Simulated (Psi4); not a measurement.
# MP2/6-31G(d) (spherical functions) run of CH3F3Si (methyltrifluorosilane)

What is the vertical ionisation energy of CH3F3Si (methyltrifluorosilane) at MP2/6-31G* (spherical functions)? 

Program for the calculation: Psi4 1.11.

### Step 1. Starting point

CH3F3Si has 8 atoms, charge 0, and is taken as a singlet. As SMILES, `C[Si](F)(F)F`. Geometry: relaxed at PBE0-D4/def2-TZVP.

Bond lengths: C1–Si2 1.828 Å, Si2–F3 1.579 Å, Si2–F4 1.579 Å, Si2–F5 1.579 Å, C1–H6 1.092 Å, C1–H7 1.092 Å, C1–H8 1.092 Å. Some angles: C1–Si2–F3 111.8°, C1–Si2–F4 111.8°, C1–Si2–F5 111.8°, F3–Si2–F4 107.1°, F3–Si2–F5 107.1°, F4–Si2–F5 107.1°, Si2–C1–H6 110.5°, Si2–C1–H7 110.5°, Si2–C1–H8 110.5°, H6–C1–H7 108.4°.

### Step 2. The energy at MP2/6-31G(d) (spherical functions)

The input, ch3f3si.in:

```
memory 1600 mb

molecule molecule1 {
  C     -0.805300    -0.182700     0.524000
  Si     0.702800     0.141500    -0.456400
  F      1.973400    -0.547200     0.179200
  F      0.569400    -0.403000    -1.932400
  F      1.014000     1.686000    -0.557800
  H     -1.002200    -1.255200     0.579500
  H     -0.690300     0.199900     1.540100
  H     -1.669800     0.303700     0.067900
  units angstrom
  symmetry c1
}

set {
  puream          true
  e_convergence   1e-09
  d_convergence   1e-08
  scf_type        pk
  num_frozen_docc 9
  mp2_type        conv
}

energy_value, wavefunction = energy('mp2/6-31G*', return_wfn=True)
```

On the command line:

```console
$ psi4 ch3f3si.in ch3f3si.out -n 1
```

ch3f3si.out:

```text
Psi4 1.11 release

   => Loading Basis Set <=

    Name: 6-31G*
    Role: ORBITAL
    Keyword: BASIS

         ---------------------------------------------------------
                                   SCF
                              RHF Reference
                        1 Threads,   1525 MiB Core
         ---------------------------------------------------------

  ==> Geometry <==

    Molecular point group: c1
    Full point group: C1

    Geometry (in Angstrom), charge = 0, multiplicity = 1:

       Center              X                  Y                   Z               Mass
    ------------   -----------------  -----------------  -----------------  -----------------
         C           -1.547167501997    -0.332585366865     1.005834764367    12.000000000000
         SI          -0.039067501997    -0.008385366865     0.025434764367    27.976926534650
         F            1.231532498003    -0.697085366865     0.661034764367    18.998403162730
         F           -0.172467501997    -0.552885366865    -1.450565235633    18.998403162730
         F            0.272132498003     1.536114633135    -0.075965235633    18.998403162730
         H           -1.744067501997    -1.405085366865     1.061334764367     1.007825032230
         H           -1.432167501997     0.050014633135     2.021934764367     1.007825032230
         H           -2.411667501997     0.153814633135     0.549734764367     1.007825032230

  Running in c1 symmetry.

  Rotational constants: A =      0.13409  B =      0.12304  C =      0.12304 [cm^-1]
  Rotational constants: A =   4019.89827  B =   3688.72999  C =   3688.63560 [MHz]
  Nuclear repulsion =  263.834403530790382

  Charge       = 0
  Multiplicity = 1
  Electrons    = 50
  Nalpha       = 25
  Nbeta        = 25

  ==> Algorithm <==

  SCF Algorithm Type is PK.
  DIIS enabled.
  MOM disabled.
  Fractional occupation disabled.
  Guess Type is SAD.
  Energy threshold   = 1.00e-09
  Density threshold  = 1.00e-08
  Integral threshold = 1.00e-12

  ==> Primary Basis <==

  Basis Set: 6-31G*
    Blend: 6-31G*
    Number of shells: 38
    Number of basis functions: 80
    Number of Cartesian functions: 85
    Spherical Harmonics?: true
    Max angular momentum: 2

  ==> Integral Setup <==

  Using in-core PK algorithm.
   Calculation information:
      Number of atoms:                   8
      Number of AO shells:              38
      Number of primitives:             99
      Number of atomic orbitals:        85
      Number of basis functions:        80

      Integral cutoff                 1.00e-12
      Number of threads:                 1

  Performing in-core PK
  Using 10500840 doubles for integral storage.
  We computed 247872 shell quartets total.
  Whereas there are 274911 unique shell quartets.

  ==> DiskJK: Disk-Based J/K Matrices <==

    J tasked:                  Yes
    K tasked:                  Yes
    wK tasked:                  No
    Memory [MiB]:             1144
    Schwarz Cutoff:          1E-12

  Minimum eigenvalue in the overlap matrix is 2.0616868412E-02.
  Reciprocal condition number of the overlap matrix is 4.3586956384E-03.
    Using symmetric orthogonalization.

  ==> Pre-Iterations <==

  SCF Guess: Superposition of Atomic Densities via on-the-fly atomic UHF (no occupation information).

   -------------------------
    Irrep   Nso     Nmo
   -------------------------
     A         80      80
   -------------------------
    Total      80      80
   -------------------------

  ==> Iterations <==

                        Total Energy        Delta E     RMS |[F,P]|

   @RHF iter SAD:  -625.93937871193157   -6.25939e+02   0.00000e+00
   @RHF iter   1:  -626.95935342826317   -1.01997e+00   6.39497e-03 DIIS/ADIIS
   @RHF iter   2:  -627.04301306128548   -8.36596e-02   3.45561e-03 DIIS/ADIIS
   @RHF iter   3:  -627.06712905275901   -2.41160e-02   4.13060e-04 DIIS/ADIIS
   @RHF iter   4:  -627.06793489265749   -8.05840e-04   1.22017e-04 DIIS/ADIIS
   @RHF iter   5:  -627.06801179617833   -7.69035e-05   2.73884e-05 DIIS
   @RHF iter   6:  -627.06801611399317   -4.31781e-06   3.23794e-06 DIIS
   @RHF iter   7:  -627.06801619994701   -8.59538e-08   5.03342e-07 DIIS
   @RHF iter   8:  -627.06801620181432   -1.86731e-09   1.11792e-07 DIIS
   @RHF iter   9:  -627.06801620190947   -9.51559e-11   2.18381e-08 DIIS
   @RHF iter  10:  -627.06801620191197   -2.50111e-12   4.40330e-09 DIIS
  Energy and wave function converged.

  ==> Post-Iterations <==

    Orbital Energies [Eh]
    ---------------------

    Doubly Occupied:

       1A    -68.888002     2A    -26.306453     3A    -26.306443
       4A    -26.306423     5A    -11.234540     6A     -6.232294
       7A     -4.340933     8A     -4.340932     9A     -4.338328
      10A     -1.626687    11A     -1.597477    12A     -1.597450
      13A     -0.985645    14A     -0.808014    15A     -0.736335
      16A     -0.736324    17A     -0.708849    18A     -0.683992
      19A     -0.683988    20A     -0.658175    21A     -0.658161
      22A     -0.640453    23A     -0.584178    24A     -0.584141
      25A     -0.518977

    Virtual:

      26A      0.186210    27A      0.221167    28A      0.221173
      29A      0.241059    30A      0.277528    31A      0.277538
      32A      0.369489    33A      0.437807    34A      0.508007
      35A      0.508029    36A      0.521233    37A      0.733139
      38A      0.740660    39A      0.740668    40A      0.931118
      41A      0.931152    42A      1.124442    43A      1.124482
      44A      1.158157    45A      1.211683    46A      1.211723
      47A      1.247796    48A      1.395894    49A      1.522408
      50A      1.522415    51A      1.569819    52A      1.569829
      53A      1.586426    54A      1.589563    55A      1.718254
      56A      1.718261    57A      1.774084    58A      1.939258
      59A      1.939269    60A      2.050716    61A      2.050722
      62A      2.064535    63A      2.099524    64A      2.099528
      65A      2.110867    66A      2.116219    67A      2.116228
      68A      2.127517    69A      2.206220    70A      2.280133
      71A      2.280139    72A      2.475440    73A      2.477647
      74A      2.477681    75A      2.535574    76A      2.657842
      77A      2.657848    78A      3.219591    79A      3.395617
      80A      3.395696

    Final Occupation by Irrep:
              A
    DOCC [    25 ]
    NA   [    25 ]
    NB   [    25 ]

  @RHF Final Energy:  -627.06801620191197

   => Energetics <=

    Nuclear Repulsion Energy =            263.8344035307903823
    One-Electron Energy =               -1397.5984471523829598
    Two-Electron Energy =                 506.6960274196804335
    Total Energy =                       -627.0680162019120871

Computation Completed

Properties will be evaluated at   0.000000,   0.000000,   0.000000 [a0]

Properties computed using the SCF density matrix

 Multipole Moments:

 ------------------------------------------------------------------------------------
     Multipole            Electronic (a.u.)      Nuclear  (a.u.)        Total (a.u.)
 ------------------------------------------------------------------------------------

 L = 1.  Multiply by 2.5417464519 to convert [e a0] to [Debye]
 Dipole X            :          5.6939665           -6.4951306           -0.8011641
 Dipole Y            :          1.2241556           -1.3962588           -0.1721032
 Dipole Z            :         -3.7017790            4.2228542            0.5210752
 Magnitude           :                                                    0.9710833

 ------------------------------------------------------------------------------------

	total time  =          1 seconds =       0.02 minutes
 MINTS: Wrapper to libmints.

   Calculation information:
      Number of threads:                 1
      Number of atoms:                   8
      Number of AO shells:              38
      Number of SO shells:              38
      Number of primitives:             99
      Number of atomic orbitals:        85
      Number of basis functions:        80

      Number of irreps:                  1
      Integral cutoff                 1.00e-12
      Number of functions per irrep: [  80 ]

 OEINTS: Overlap, kinetic, potential, dipole, and quadrupole integrals
         stored in file 35.

      Computing two-electron integrals...done
      Computed 4977969 non-zero two-electron integrals.
        Stored in file 33.

  Module OCC Options:
  ----------------------------------------------------------------------------
  ACTIVE                        => (empty)
  BASIS_RELATIVISTIC            => (empty)
  BENCH                         => (empty)
  CACHELEVEL                    => (empty)
  CCL_ENERGY                    => (empty)
  CC_MAXITER                    => (empty)
  CC_TYPE                       => (empty)
  CEPA_OS_SCALE                 => (empty)
  CEPA_SOS_SCALE                => (empty)
  CEPA_SS_SCALE                 => (empty)
  CEPA_TYPE                     => (empty)
  CI_TYPE                       => (empty)
  CUBEPROP_BASIS_FUNCTIONS      => (empty)
  CUBEPROP_FILEPATH             => (empty)
  CUBEPROP_ISOCONTOUR_THRESHOLD => (empty)
  CUBEPROP_ORBITALS             => (empty)
  CUBEPROP_TASKS                => (empty)
  CUBIC_BASIS_TOLERANCE         => (empty)
  CUBIC_BLOCK_MAX_POINTS        => (empty)
  CUBIC_GRID_OVERAGE            => (empty)
  CUBIC_GRID_SPACING            => (empty)
  CUTOFF                        => (empty)
  DDX                           => (empty)
  DEBUG                         => (empty)
  DERTYPE                       => (empty)
  DF_BASIS_CC                   => (empty)
  DIE_IF_NOT_CONVERGED          => (empty)
  DIIS_MAX_VECS                 => (empty)
  DIIS_MIN_VECS                 => (empty)
  DKH_ORDER                     => (empty)
  DOCC                          => (empty)
  DO_DIIS                       => (empty)
  DO_LEVEL_SHIFT                => (empty)
  DO_SCS                        => (empty)
  DO_SOS                        => (empty)
  E3_SCALE                      => (empty)
  EA_POLES                      => (empty)
  EKT_EA                        => (empty)
  EKT_IP                        => (empty)
  EP_EA_POLES                   => (empty)
  EP_IP_POLES                   => (empty)
  EP_MAXITER                    => (empty)
  EXTERNAL_POTENTIAL_SYMMETRY   => (empty)
  E_CONVERGENCE                 => 1e-09           !
  FREEZE_CORE                   => (empty)
  FREEZE_CORE_POLICY            => (empty)
  FROZEN_DOCC                   => (empty)
  FROZEN_UOCC                   => (empty)
  INTEGRAL_PACKAGE              => (empty)
  IP_POLES                      => (empty)
  LEVEL_SHIFT                   => (empty)
  LITERAL_CFOUR                 => (empty)
  LS_THC_BASIS_TOLERANCE        => (empty)
  LS_THC_DF                     => (empty)
  LS_THC_PRUNING_SCHEME         => (empty)
  LS_THC_RADIAL_POINTS          => (empty)
  LS_THC_SPHERICAL_POINTS       => (empty)
  LS_THC_S_EPSILON              => (empty)
  LS_THC_WEIGHTS_TOLERANCE      => (empty)
  MAT_NUM_COLUMN_PRINT          => (empty)
  MAX_MOGRAD_CONVERGENCE        => (empty)
  MAX_RADIAL_MOMENT             => (empty)
  MBIS_D_CONVERGENCE            => (empty)
  MBIS_MAXITER                  => (empty)
  MBIS_PRUNING_SCHEME           => (empty)
  MBIS_RADIAL_POINTS            => (empty)
  MBIS_SPHERICAL_POINTS         => (empty)
  MOGRAD_DAMPING                => (empty)
  MOLDEN_WITH_VIRTUAL           => (empty)
  MO_MAXITER                    => (empty)
  MO_READ                       => (empty)
  MO_STEP_MAX                   => (empty)
  MO_WRITE                      => (empty)
  MP2_OS_SCALE                  => (empty)
  MP2_SOS_SCALE                 => (empty)
  MP2_SOS_SCALE2                => (empty)
  MP2_SS_SCALE                  => (empty)
  MP2_TYPE                      => CONV            !
  MP_TYPE                       => (empty)
  NAT_ORBS                      => (empty)
  NUM_FROZEN_DOCC               => 9               !
  NUM_FROZEN_UOCC               => (empty)
  NUM_GPUS                      => (empty)
  OCC_ORBS_PRINT                => (empty)
  OEPROP                        => (empty)
  OPT_METHOD                    => (empty)
  ORBITAL_OPTIMIZER_PACKAGE     => (empty)
  ORB_OPT                       => FALSE           !
  ORB_RESP_SOLVER               => (empty)
  ORTH_TYPE                     => (empty)
  OS_SCALE                      => (empty)
  PARENT_SYMMETRY               => (empty)
  PCG_BETA_TYPE                 => (empty)
  PCG_CONVERGENCE               => (empty)
  PCG_MAXITER                   => (empty)
  PCM                           => (empty)
  PE                            => (empty)
  PRINT                         => (empty)
  PRINT_NOONS                   => (empty)
  PROPERTIES                    => (empty)
  PROPERTIES_ORIGIN             => (empty)
  PUREAM                        => TRUE            !
  QC_MODULE                     => (empty)
  RAS1                          => (empty)
  RAS2                          => (empty)
  RAS3                          => (empty)
  RAS4                          => (empty)
  RELATIVISTIC                  => (empty)
  RELAXED                       => (empty)
  REMP_A                        => (empty)
  RESTRICTED_DOCC               => (empty)
  RESTRICTED_UOCC               => (empty)
  RMS_MOGRAD_CONVERGENCE        => (empty)
  R_CONVERGENCE                 => (empty)
  SCF_TYPE                      => PK              !
  SCREENING                     => (empty)
  SCS_TYPE                      => (empty)
  SOCC                          => (empty)
  SOS_TYPE                      => (empty)
  SPIN_SCALE_TYPE               => NONE            !
  SS_SCALE                      => (empty)
  SYMMETRIZE                    => (empty)
  TPDM_ABCD_TYPE                => (empty)
  WFN                           => (empty)
  WFN_TYPE                      => OMP2            !
  WRITER_FILE_LABEL             => (empty)
  ZORA_BASIS_TOLERANCE          => (empty)
  ZORA_NR_DEBUG                 => (empty)
  ZORA_PRUNING_SCHEME           => (empty)
  ZORA_RADIAL_POINTS            => (empty)
  ZORA_SPHERICAL_POINTS         => (empty)

 ==============================================================================
 ==============================================================================
 ==============================================================================

                             MP2

 ==============================================================================
 ==============================================================================
 ==============================================================================

	MO spaces per irreps...

	IRREP   FC    OCC   VIR  FV
	==============================
	   A     9    16    55    0
	==============================

	Memory is   1600 MB
	Cost of iabc is     24 MB
	Cost of abcd is     64 MB
	Switching to the incore algorithm for iabc..
	Switching to the incore algorithm for abcd..

	Computing MP2 energy using SCF MOs (Canonical MP2)...
	==============================================================================
	Nuclear Repulsion Energy (a.u.)    :   263.83440353079038
	SCF Energy (a.u.)                  :  -627.06801620191197
	REF Energy (a.u.)                  :  -627.06801620191197
	Alpha-Alpha Contribution (a.u.)    :    -0.09764263592940
	Alpha-Beta Contribution (a.u.)     :    -0.52663906913467
	Beta-Beta Contribution (a.u.)      :    -0.09764263592940
	Scaled_SS Correlation Energy (a.u.):    -0.06509509061960
	Scaled_OS Correlation Energy (a.u.):    -0.63196688296161
	SCS-MP2 Total Energy (a.u.)        :  -627.76507817549327
	SOS-MP2 Total Energy (a.u.)        :  -627.69998308487357
	SCSN-MP2 Total Energy (a.u.)       :  -627.41171828038352
	SCS-MP2-VDW Total Energy (a.u.)    :  -627.83975684633367
	SOS-PI-MP2 Total Energy (a.u.)     :  -627.80531089870055
	MP2 Correlation Energy (a.u.)      :    -0.72192434099348
	MP2 Total Energy (a.u.)            :  -627.78994054290547
	==============================================================================

	total time  =          1 seconds =       0.02 minutes

    Psi4 run time: 0:00:02.45
```

It took 3.3 s on 1 thread of Intel Xeon 6975P-C (Granite Rapids), shared host; peak memory 0.36 GiB.

[end of part 1 of 2]
